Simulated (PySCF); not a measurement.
**C₃H₈O₂Si: core binding energies at several levels of theory**

Aim: compute the core binding energies of C₃H₈O₂Si (`OC/C=C\O[SiH3]`) at several levels, and see how far they spread and what each costs.

The runs use PySCF 2.14.0, with density-fitted response routines of our own; the level of theory stands in each step. All values are computed, except where a source is named. Atoms count from 0, in the outputs and in this text.

## Step 1: The molecule as given

14 atoms, charge 0, multiplicity 1; geometry from: GFN2-xTB. The atoms were then displaced at random by about 0.01 Å, so the start is not that level's minimum.

Bonds of the start (Å): O0–C1 1.40, C1–C2 1.49, C2–C3 1.38, C3–O4 1.32, O4–Si5 1.63, O0–H6 0.96, C1–H7 1.09, C1–H8 1.11, C2–H9 1.07, C3–H10 1.07, Si5–H11 1.48, Si5–H12 1.46, Si5–H13 1.45.

## Step 2: Geometry optimisation at PBE0-D3(BJ)/def2-SVP

Job settings and geometry (Å):

```
{"job": {"xc": "PBE0", "basis": "def2-SVP", "d3": "d3bj", "grid": 1, "shake": 0.01, "kind": "geom"}, "charge": 0, "multiplicity": 1}
O     -2.902440     0.344730     0.572030
C     -1.910140     0.233320    -0.406400
C     -1.041770    -0.951610    -0.157970
C      0.328400    -0.877040    -0.004400
O      0.976180     0.270840    -0.106090
Si     2.556630     0.641340     0.043080
H     -2.499990     0.457280     1.433850
H     -2.419360     0.119860    -1.358600
H     -1.295400     1.153860    -0.435900
H     -1.518380    -1.905290    -0.041820
H      0.876740    -1.769680     0.206280
H      3.060150     0.253230     1.376980
H      2.455640     2.083050    -0.166800
H      3.326590    -0.068990    -0.961990
```

Started as:

```console
$ OMP_NUM_THREADS=1 python probes_run.py task.json out
```

One launch serves the whole session: the jobs run in the order shown.

Standard output:

```text
step   0  E = -558.33946621  max force = 0.071852
step   1  E = -558.34813879  max force = 0.004120
step   2  E = -558.34843024  max force = 0.002613
step   3  E = -558.34843370  max force = 0.004845
step   4  E = -558.34855745  max force = 0.001933
step   5  E = -558.34858623  max force = 0.001265
step   6  E = -558.34860956  max force = 0.000512
step   7  E = -558.34861456  max force = 0.000205
optimisation converged
```

Wall time 53 s (1 thread of Arm Neoverse V1, shared host); peak memory 0.53 GiB.

The steps of the relaxation:

| step | energy from step 0 (eV) | largest force component (eV/Å) |
| --- | --- | --- |
| 0 | 0.0000 | 3.6948 |
| 1 | -0.2360 | 0.2119 |
| 2 | -0.2439 | 0.1344 |
| 3 | -0.2440 | 0.2491 |
| 4 | -0.2474 | 0.0994 |
| 5 | -0.2482 | 0.0650 |
| 6 | -0.2488 | 0.0263 |
| 7 | -0.2489 | 0.0105 |

Distances of close pairs at the start and the end, largest changes first:

| bond | before (Å) | after (Å) | change (Å) |
| --- | --- | --- | --- |
| O4–Si5 | 1.630 | 1.678 | +0.048 |
| C2–C3 | 1.381 | 1.337 | -0.044 |
| Si5–H13 | 1.452 | 1.494 | +0.042 |
| C3–O4 | 1.322 | 1.354 | +0.032 |
| C3–H10 | 1.069 | 1.099 | +0.030 |
| Si5–H12 | 1.460 | 1.485 | +0.024 |
| C2–H9 | 1.072 | 1.094 | +0.021 |
| C1–H7 | 1.086 | 1.103 | +0.017 |

The next job starts from the end point, and lists it.

| at the end point | value |
| --- | --- |
| point group (found at 0.08 Å tolerance) | C1 |
| rotational constants (GHz, main isotopes) | 9.420, 1.070, 1.014 |
| dipole moment (D) | 2.74 |

## Step 3: X-ray photoelectron lines: SCAN, X2C

Job settings and geometry (Å):

```
{"job": {"kind": "xps"}, "charge": 0, "multiplicity": 1}
O     -2.995380     0.247380     0.635205
C     -1.985889     0.198135    -0.345017
C     -1.022954    -0.921198    -0.111391
C      0.304923    -0.789535    -0.028201
O      0.937361     0.397204    -0.187011
Si     2.586012     0.659545    -0.019168
H     -2.557566     0.331676     1.488843
H     -2.508238     0.049422    -1.305144
H     -1.431620     1.151520    -0.426083
H     -1.442190    -1.921661     0.029403
H      0.946182    -1.660156     0.167596
H      3.032490     0.272647     1.353185
H      2.786184     2.112506    -0.250036
H      3.343049    -0.148856    -1.021189
```

Method: delta-SCF UKS SCAN, pcX-2 on the ionised atom, pcseg-1 elsewhere, spin-free X2C.

Standard output:

```text
ground state, core basis on atom 0 (O), 159 functions
  cycle   1  E = -559.46690719  |g| = 8.91e-01
  cycle   2  E = -559.12548417  |g| = 1.61e+00
  cycle   3  E = -559.61032915  |g| = 1.45e-01
  cycle   4  E = -559.61374653  |g| = 7.06e-02
  cycle   5  E = -559.61479164  |g| = 3.32e-02
  cycle   6  E = -559.61503056  |g| = 1.41e-02
  cycle   7  E = -559.61508305  |g| = 1.90e-03
  cycle   8  E = -559.61508055  |g| = 9.71e-04
  cycle   9  E = -559.61508089  |g| = 2.60e-04
  E(ground) = -559.65828992 Eh
hole in O 1s of atom 0
  cycle   1  E = -539.01943197  |g| = 2.21e+00
  cycle   2  E = -536.74447860  |g| = 2.74e+00
  cycle   3  E = -539.48955924  |g| = 7.82e-01
  cycle   4  E = -539.60075426  |g| = 6.80e-01
  cycle   5  E = -539.81052496  |g| = 2.03e-01
  cycle   6  E = -539.82553826  |g| = 8.89e-02
  cycle   7  E = -539.82892323  |g| = 2.38e-02
  cycle   8  E = -539.82914843  |g| = 1.03e-02
  cycle   9  E = -539.82920133  |g| = 2.42e-03
  cycle  10  E = -539.82920731  |g| = 6.39e-04
  cycle  11  E = -539.82920524  |g| = 2.22e-04
  E(ion) = -539.87284742 Eh   <S^2> = 0.7627   hole on atom = 1.000   binding energy = 538.389 eV
ground state, core basis on atom 1 (C), 159 functions
  cycle   1  E = -559.58814198  |g| = 6.24e-02
  cycle   2  E = -559.58781406  |g| = 5.11e-02
  cycle   3  E = -559.58811428  |g| = 3.15e-02
  cycle   4  E = -559.58829949  |g| = 3.94e-03
  cycle   5  E = -559.58830253  |g| = 1.07e-03
  cycle   6  E = -559.58830481  |g| = 2.03e-04
  E(ground) = -559.63272002 Eh
hole in C 1s of atom 1
  cycle   1  E = -548.30291986  |g| = 1.50e+00
  cycle   2  E = -546.28798319  |g| = 2.39e+00
  cycle   3  E = -548.63571767  |g| = 6.56e-01
  cycle   4  E = -548.73789005  |g| = 5.21e-01
  cycle   5  E = -548.85320676  |g| = 1.10e-01
  cycle   6  E = -548.85537295  |g| = 8.64e-02
  cycle   7  E = -548.85838664  |g| = 1.14e-02
  cycle   8  E = -548.85847074  |g| = 4.63e-03
  cycle   9  E = -548.85849491  |g| = 2.82e-03
  cycle  10  E = -548.85850590  |g| = 2.08e-03
  cycle  11  E = -548.85851031  |g| = 9.26e-04
  cycle  12  E = -548.85851162  |g| = 5.48e-04
  cycle  13  E = -548.85851103  |g| = 3.01e-04
  E(ion) = -548.90176095 Eh   <S^2> = 0.7737   hole on atom = 1.000   binding energy = 292.004 eV
ground state, core basis on atom 2 (C), 159 functions
  cycle   1  E = -559.58654328  |g| = 5.92e-02
  cycle   2  E = -559.58633293  |g| = 3.57e-02
  cycle   3  E = -559.58617495  |g| = 4.29e-02
  cycle   4  E = -559.58663938  |g| = 8.09e-03
  cycle   5  E = -559.58665533  |g| = 9.35e-04
  cycle   6  E = -559.58665519  |g| = 4.15e-04
  E(ground) = -559.63224537 Eh
hole in C 1s of atom 2
  cycle   1  E = -548.34836215  |g| = 1.51e+00
  cycle   2  E = -547.25556398  |g| = 2.07e+00
  cycle   3  E = -548.78671381  |g| = 5.86e-01
  cycle   4  E = -548.84790722  |g| = 4.58e-01
  cycle   5  E = -548.92683201  |g| = 9.47e-02
  cycle   6  E = -548.92940760  |g| = 5.02e-02
  cycle   7  E = -548.93035009  |g| = 9.55e-03
  cycle   8  E = -548.93041191  |g| = 5.25e-03
  cycle   9  E = -548.93043433  |g| = 3.62e-03
  cycle  10  E = -548.93044790  |g| = 1.33e-03
  cycle  11  E = -548.93045127  |g| = 3.94e-04
  E(ion) = -548.97523267 Eh   <S^2> = 0.7887   hole on atom = 1.000   binding energy = 289.992 eV
ground state, core basis on atom 3 (C), 159 functions
  cycle   1  E = -559.58796709  |g| = 5.94e-02
  cycle   2  E = -559.58758122  |g| = 4.39e-02
  cycle   3  E = -559.58752779  |g| = 4.63e-02
  cycle   4  E = -559.58808690  |g| = 7.15e-03
  cycle   5  E = -559.58809581  |g| = 1.15e-03
  cycle   6  E = -559.58809731  |g| = 3.90e-04
  E(ground) = -559.63324203 Eh
hole in C 1s of atom 3
  cycle   1  E = -548.27730206  |g| = 1.51e+00
  cycle   2  E = -545.53881733  |g| = 2.66e+00
  cycle   3  E = -548.55538624  |g| = 8.37e-01
  cycle   4  E = -548.79406094  |g| = 3.96e-01
  cycle   5  E = -548.84475232  |g| = 1.48e-01
  cycle   6  E = -548.85294675  |g| = 5.74e-02
  cycle   7  E = -548.85442004  |g| = 2.58e-02
  cycle   8  E = -548.85476354  |g| = 9.02e-03
  cycle   9  E = -548.85486601  |g| = 4.96e-03
  cycle  10  E = -548.85492467  |g| = 3.37e-03
  cycle  11  E = -548.85495542  |g| = 2.29e-03
  cycle  12  E = -548.85496256  |g| = 7.58e-04
  cycle  13  E = -548.85496352  |g| = 2.87e-04
  E(ion) = -548.89933019 Eh   <S^2> = 0.8217   hole on atom = 1.000   binding energy = 292.085 eV
ground state, core basis on atom 4 (O), 159 functions
  cycle   1  E = -559.61775955  |g| = 1.04e-01
  cycle   2  E = -559.61527590  |g| = 1.20e-01
  cycle   3  E = -559.61734569  |g| = 6.62e-02
  cycle   4  E = -559.61830231  |g| = 1.07e-02
  cycle   5  E = -559.61832976  |g| = 2.11e-03
  cycle   6  E = -559.61833028  |g| = 2.92e-04
  E(ground) = -559.66043525 Eh
hole in O 1s of atom 4
  cycle   1  E = -538.98749123  |g| = 2.23e+00
  cycle   2  E = -536.23651803  |g| = 2.91e+00
  cycle   3  E = -538.92376623  |g| = 1.30e+00
  cycle   4  E = -539.76161067  |g| = 4.00e-01
  cycle   5  E = -539.81057871  |g| = 1.67e-01
  cycle   6  E = -539.81825360  |g| = 1.03e-01
  cycle   7  E = -539.82336057  |g| = 1.10e-02
  cycle   8  E = -539.82341083  |g| = 5.00e-03
  cycle   9  E = -539.82342320  |g| = 1.85e-03
  cycle  10  E = -539.82342867  |g| = 1.15e-03
  cycle  11  E = -539.82343396  |g| = 9.24e-04
  cycle  12  E = -539.82344060  |g| = 5.90e-04
  cycle  13  E = -539.82344479  |g| = 2.07e-04
  E(ion) = -539.86594642 Eh   <S^2> = 0.7647   hole on atom = 1.000   binding energy = 538.635 eV
ground state, core basis on atom 5 (Si), 170 functions
  cycle   1  E = -559.68290657  |g| = 3.01e-01
  cycle   2  E = -559.67914656  |g| = 1.71e-01
  cycle   3  E = -559.67653729  |g| = 1.98e-01
  cycle   4  E = -559.68415580  |g| = 3.26e-02
  cycle   5  E = -559.68441335  |g| = 9.89e-03
  cycle   6  E = -559.68443447  |g| = 1.07e-03
  cycle   7  E = -559.68443605  |g| = 3.79e-04
  E(ground) = -559.68825772 Eh
hole in Si 1s of atom 5
  cycle   1  E = -490.72250587  |g| = 4.35e+00
  cycle   2  E = -487.72737965  |g| = 3.01e+00
  cycle   3  E = -478.80156736  |g| = 3.71e+00
  cycle   4  E = -491.53457364  |g| = 6.94e-01
  cycle   5  E = -491.57225179  |g| = 6.90e-01
  cycle   6  E = -491.75055110  |g| = 2.11e-01
  cycle   7  E = -491.77096701  |g| = 6.00e-02
  cycle   8  E = -491.77241549  |g| = 2.86e-02
  cycle   9  E = -491.77274951  |g| = 9.07e-03
  cycle  10  E = -491.77278312  |g| = 2.45e-03
  cycle  11  E = -491.77278554  |g| = 9.93e-04
  cycle  12  E = -491.77278722  |g| = 4.37e-04
  E(ion) = -491.78409025 Eh   <S^2> = 0.7523   hole on atom = 1.000   binding energy = 1847.767 eV
hole in Si 2p of atom 5
  cycle   1  E = -555.38296802  |g| = 1.23e+00
  cycle   2  E = -553.07340677  |g| = 1.88e+00
  cycle   3  E = -555.16150536  |g| = 1.04e+00
  cycle   4  E = -555.65369633  |g| = 2.68e-01
  cycle   5  E = -555.65940041  |g| = 2.92e-01
  cycle   6  E = -555.69872944  |g| = 6.44e-02
  cycle   7  E = -555.70018505  |g| = 2.27e-02
  cycle   8  E = -555.70037963  |g| = 8.01e-03
  cycle   9  E = -555.70040828  |g| = 2.79e-03
  cycle  10  E = -555.70041176  |g| = 9.38e-04
  cycle  11  E = -555.70041262  |g| = 1.33e-04
  E(ion) = -555.71419349 Eh   <S^2> = 0.7516   hole on atom = 1.003   binding energy = 108.140 eV
  2p3/2 = 107.890 eV   2p1/2 = 108.515 eV
```

Run time: 58 s. Hardware: 1 thread of Arm Neoverse V1, shared host; peak memory 0.64 GiB.

The holes in one table. −ε is the ground-state orbital energy:

| hole | stands for | environment | ΔSCF (eV; 2p as the shell's mean) | −ε (eV) | ⟨S²⟩ |
| --- | --- | --- | --- | --- | --- |
| O1s on O0 | O0 | alcohol oxygen | 538.39 | 516.4 | 0.763 |
| C1s on C1 | C1 | allylic sp3 CH2 bonded to O | 292.00 | 274.7 | 0.774 |
| C1s on C2 | C2 | β carbon of an enol-ether or enamine type C=C | 289.99 | 273.4 | 0.789 |
| C1s on C3 | C3 | alkene carbon bearing oxygen | 292.08 | 275.4 | 0.822 |
| O1s on O4 | O4 | oxygen bonded to C, Si | 538.64 | 517.4 | 0.765 |
| Si1s on Si5 | Si5 | silicon bonded to O, 3 H | 1847.77 | 1794.4 | 0.752 |
| Si2p on Si5 | Si5 | silicon bonded to O, 3 H | 108.10 | 97.1 | 0.752 |

With the spin-orbit splitting: Si5 2p3/2 107.89, 2p1/2 108.51 eV. The table gives each 2p level as the mean over the whole 2p shell (two parts 2p3/2, one part 2p1/2), which differs a little from the single hole in the log.

## Step 4: X-ray photoelectron lines: B3LYP, X2C

The job, as its differences from that of step 3:

```diff
@@ -1,2 +1,2 @@
-{"job": {"kind": "xps"}, "charge": 0, "multiplicity": 1}
+{"job": {"kind": "xps", "xc": "B3LYP"}, "charge": 0, "multiplicity": 1}
 O     -2.995380     0.247380     0.635205
```

Method: delta-SCF UKS B3LYP, pcX-2 on the ionised atom, pcseg-1 elsewhere, spin-free X2C.

Standard output:

```text
ground state, core basis on atom 0 (O), 159 functions
  cycle   1  E = -559.62741666  |g| = 8.83e-01
  cycle   2  E = -559.38159936  |g| = 1.46e+00
  cycle   3  E = -559.76718278  |g| = 1.05e-01
  cycle   4  E = -559.76857884  |g| = 6.49e-02
  cycle   5  E = -559.76952100  |g| = 2.10e-02
  cycle   6  E = -559.76961948  |g| = 5.49e-03
  cycle   7  E = -559.76962655  |g| = 5.39e-04
  cycle   8  E = -559.76962647  |g| = 2.92e-04
  E(ground) = -559.76998761 Eh
hole in O 1s of atom 0
  cycle   1  E = -539.18815186  |g| = 2.23e+00
  cycle   2  E = -538.44102115  |g| = 2.33e+00
  cycle   3  E = -539.87327072  |g| = 5.20e-01
  cycle   4  E = -539.92827084  |g| = 3.63e-01
  cycle   5  E = -539.98565537  |g| = 1.06e-01
  cycle   6  E = -539.98982552  |g| = 3.64e-02
  cycle   7  E = -539.99043027  |g| = 4.03e-03
  cycle   8  E = -539.99043614  |g| = 2.99e-03
  cycle   9  E = -539.99043956  |g| = 7.54e-04
  cycle  10  E = -539.99043986  |g| = 2.75e-04
  E(ion) = -539.99083502 Eh   <S^2> = 0.7574   hole on atom = 1.000   binding energy = 538.218 eV
ground state, core basis on atom 1 (C), 159 functions
  cycle   1  E = -559.74227477  |g| = 4.72e-02
  cycle   2  E = -559.74213033  |g| = 3.70e-02
  cycle   3  E = -559.74233656  |g| = 1.91e-02
  cycle   4  E = -559.74240702  |g| = 5.65e-03
  cycle   5  E = -559.74241306  |g| = 9.21e-04
  cycle   6  E = -559.74241386  |g| = 1.11e-04
  E(ground) = -559.74265948 Eh
hole in C 1s of atom 1
  cycle   1  E = -548.46012243  |g| = 1.51e+00
  cycle   2  E = -547.69353330  |g| = 1.92e+00
  cycle   3  E = -548.95358788  |g| = 3.56e-01
  cycle   4  E = -548.98104716  |g| = 2.46e-01
  cycle   5  E = -549.00803374  |g| = 5.75e-02
  cycle   6  E = -549.00927104  |g| = 1.98e-02
  cycle   7  E = -549.00943718  |g| = 4.40e-03
  cycle   8  E = -549.00944720  |g| = 2.11e-03
  cycle   9  E = -549.00945110  |g| = 6.78e-04
  cycle  10  E = -549.00945090  |g| = 2.52e-04
  E(ion) = -549.00955825 Eh   <S^2> = 0.7608   hole on atom = 1.000   binding energy = 292.063 eV
ground state, core basis on atom 2 (C), 159 functions
  cycle   1  E = -559.74136390  |g| = 4.38e-02
  cycle   2  E = -559.74131904  |g| = 2.22e-02
  cycle   3  E = -559.74133494  |g| = 2.01e-02
  cycle   4  E = -559.74142289  |g| = 5.07e-03
  cycle   5  E = -559.74142903  |g| = 4.80e-04
  E(ground) = -559.74197454 Eh
hole in C 1s of atom 2
  cycle   1  E = -548.50703482  |g| = 1.52e+00
  cycle   2  E = -547.70365147  |g| = 1.94e+00
  cycle   3  E = -548.98949592  |g| = 4.73e-01
  cycle   4  E = -549.03123975  |g| = 3.58e-01
  cycle   5  E = -549.07859979  |g| = 6.20e-02
  cycle   6  E = -549.07987851  |g| = 2.45e-02
  cycle   7  E = -549.08012758  |g| = 4.55e-03
  cycle   8  E = -549.08014340  |g| = 2.56e-03
  cycle   9  E = -549.08015070  |g| = 1.32e-03
  cycle  10  E = -549.08015274  |g| = 5.17e-04
  cycle  11  E = -549.08015383  |g| = 2.36e-04
  E(ion) = -549.08062070 Eh   <S^2> = 0.7681   hole on atom = 1.000   binding energy = 290.110 eV
ground state, core basis on atom 3 (C), 159 functions
  cycle   1  E = -559.74251386  |g| = 4.66e-02
  cycle   2  E = -559.74225058  |g| = 4.04e-02
  cycle   3  E = -559.74250987  |g| = 2.31e-02
  cycle   4  E = -559.74263762  |g| = 5.83e-03
  cycle   5  E = -559.74264348  |g| = 5.95e-04
  cycle   6  E = -559.74264459  |g| = 1.26e-04
  E(ground) = -559.74318529 Eh
hole in C 1s of atom 3
  cycle   1  E = -548.43654986  |g| = 1.52e+00
  cycle   2  E = -546.89774213  |g| = 2.30e+00
  cycle   3  E = -548.85825900  |g| = 5.92e-01
  cycle   4  E = -548.95467067  |g| = 3.65e-01
  cycle   5  E = -549.00174816  |g| = 8.98e-02
  cycle   6  E = -549.00484055  |g| = 2.45e-02
  cycle   7  E = -549.00514031  |g| = 1.03e-02
  cycle   8  E = -549.00519775  |g| = 5.28e-03
  cycle   9  E = -549.00522438  |g| = 1.85e-03
  cycle  10  E = -549.00523597  |g| = 1.15e-03
  cycle  11  E = -549.00524116  |g| = 5.69e-04
  cycle  12  E = -549.00524170  |g| = 1.58e-04
  E(ion) = -549.00572025 Eh   <S^2> = 0.7769   hole on atom = 1.000   binding energy = 292.181 eV
ground state, core basis on atom 4 (O), 159 functions
  cycle   1  E = -559.77085301  |g| = 7.04e-02
  cycle   2  E = -559.77043800  |g| = 5.88e-02
  cycle   3  E = -559.77078066  |g| = 3.88e-02
  cycle   4  E = -559.77104614  |g| = 5.77e-03
  cycle   5  E = -559.77105492  |g| = 1.26e-03
  cycle   6  E = -559.77105585  |g| = 1.18e-04
  E(ground) = -559.77139297 Eh
hole in O 1s of atom 4
  cycle   1  E = -539.15573024  |g| = 2.24e+00
  cycle   2  E = -538.55942606  |g| = 2.30e+00
  cycle   3  E = -539.87098966  |g| = 5.04e-01
  cycle   4  E = -539.89808404  |g| = 4.14e-01
  cycle   5  E = -539.98573230  |g| = 4.19e-02
  cycle   6  E = -539.98628486  |g| = 1.29e-02
  cycle   7  E = -539.98635028  |g| = 4.13e-03
  cycle   8  E = -539.98635656  |g| = 1.63e-03
  cycle   9  E = -539.98635715  |g| = 3.21e-04
  E(ion) = -539.98661908 Eh   <S^2> = 0.7569   hole on atom = 1.000   binding energy = 538.371 eV
ground state, core basis on atom 5 (Si), 170 functions
  cycle   1  E = -559.81160048  |g| = 1.75e-01
  cycle   2  E = -559.81071350  |g| = 1.00e-01
  cycle   3  E = -559.81089958  |g| = 8.75e-02
  cycle   4  E = -559.81231044  |g| = 1.48e-02
  cycle   5  E = -559.81235365  |g| = 4.89e-03
  cycle   6  E = -559.81235809  |g| = 4.12e-04
  E(ground) = -559.81274994 Eh
hole in Si 1s of atom 5
  cycle   1  E = -490.88844985  |g| = 4.39e+00
  cycle   2  E = -489.02469135  |g| = 2.59e+00
  cycle   3  E = -481.31494493  |g| = 3.20e+00
  cycle   4  E = -491.80330773  |g| = 5.63e-01
  cycle   5  E = -491.89018404  |g| = 3.70e-01
  cycle   6  E = -491.94532172  |g| = 1.50e-01
  cycle   7  E = -491.95484200  |g| = 4.94e-02
  cycle   8  E = -491.95605790  |g| = 2.34e-02
  cycle   9  E = -491.95626282  |g| = 8.18e-03
  cycle  10  E = -491.95628681  |g| = 2.60e-03
  cycle  11  E = -491.95628965  |g| = 7.87e-04
  cycle  12  E = -491.95628981  |g| = 2.03e-04
  E(ion) = -491.95669046 Eh   <S^2> = 0.7518   hole on atom = 1.000   binding energy = 1846.457 eV
hole in Si 2p of atom 5
  cycle   1  E = -555.51878581  |g| = 1.22e+00
  cycle   2  E = -553.58127010  |g| = 1.73e+00
  cycle   3  E = -555.37535438  |g| = 9.88e-01
  cycle   4  E = -555.78991098  |g| = 2.68e-01
  cycle   5  E = -555.81799436  |g| = 2.10e-01
  cycle   6  E = -555.83733700  |g| = 6.25e-02
  cycle   7  E = -555.83873678  |g| = 1.77e-02
  cycle   8  E = -555.83885705  |g| = 5.76e-03
  cycle   9  E = -555.83887306  |g| = 1.50e-03
  cycle  10  E = -555.83887389  |g| = 6.97e-04
  cycle  11  E = -555.83887447  |g| = 9.84e-05
  E(ion) = -555.83926247 Eh   <S^2> = 0.7519   hole on atom = 1.002   binding energy = 108.124 eV
  2p3/2 = 107.876 eV   2p1/2 = 108.496 eV
```

It took 72 s on 1 thread of Arm Neoverse V1, shared host; peak memory 0.8 GiB.

The holes in one table. −ε is the ground-state orbital energy:

| hole | stands for | environment | ΔSCF (eV; 2p as the shell's mean) | −ε (eV) | ⟨S²⟩ |
| --- | --- | --- | --- | --- | --- |
| O1s on O0 | O0 | alcohol oxygen | 538.22 | 520.7 | 0.757 |
| C1s on C1 | C1 | allylic sp3 CH2 bonded to O | 292.06 | 278.1 | 0.761 |
| C1s on C2 | C2 | β carbon of an enol-ether or enamine type C=C | 290.11 | 276.8 | 0.768 |
| C1s on C3 | C3 | alkene carbon bearing oxygen | 292.18 | 278.7 | 0.777 |
| O1s on O4 | O4 | oxygen bonded to C, Si | 538.37 | 521.6 | 0.757 |
| Si1s on Si5 | Si5 | silicon bonded to O, 3 H | 1846.46 | 1803.9 | 0.752 |
| Si2p on Si5 | Si5 | silicon bonded to O, 3 H | 108.08 | 99.7 | 0.752 |

With the spin-orbit splitting: Si5 2p3/2 107.88, 2p1/2 108.50 eV. The table gives each 2p level as the mean over the whole 2p shell (two parts 2p3/2, one part 2p1/2), which differs a little from the single hole in the log.

[end of part 1 of 4]
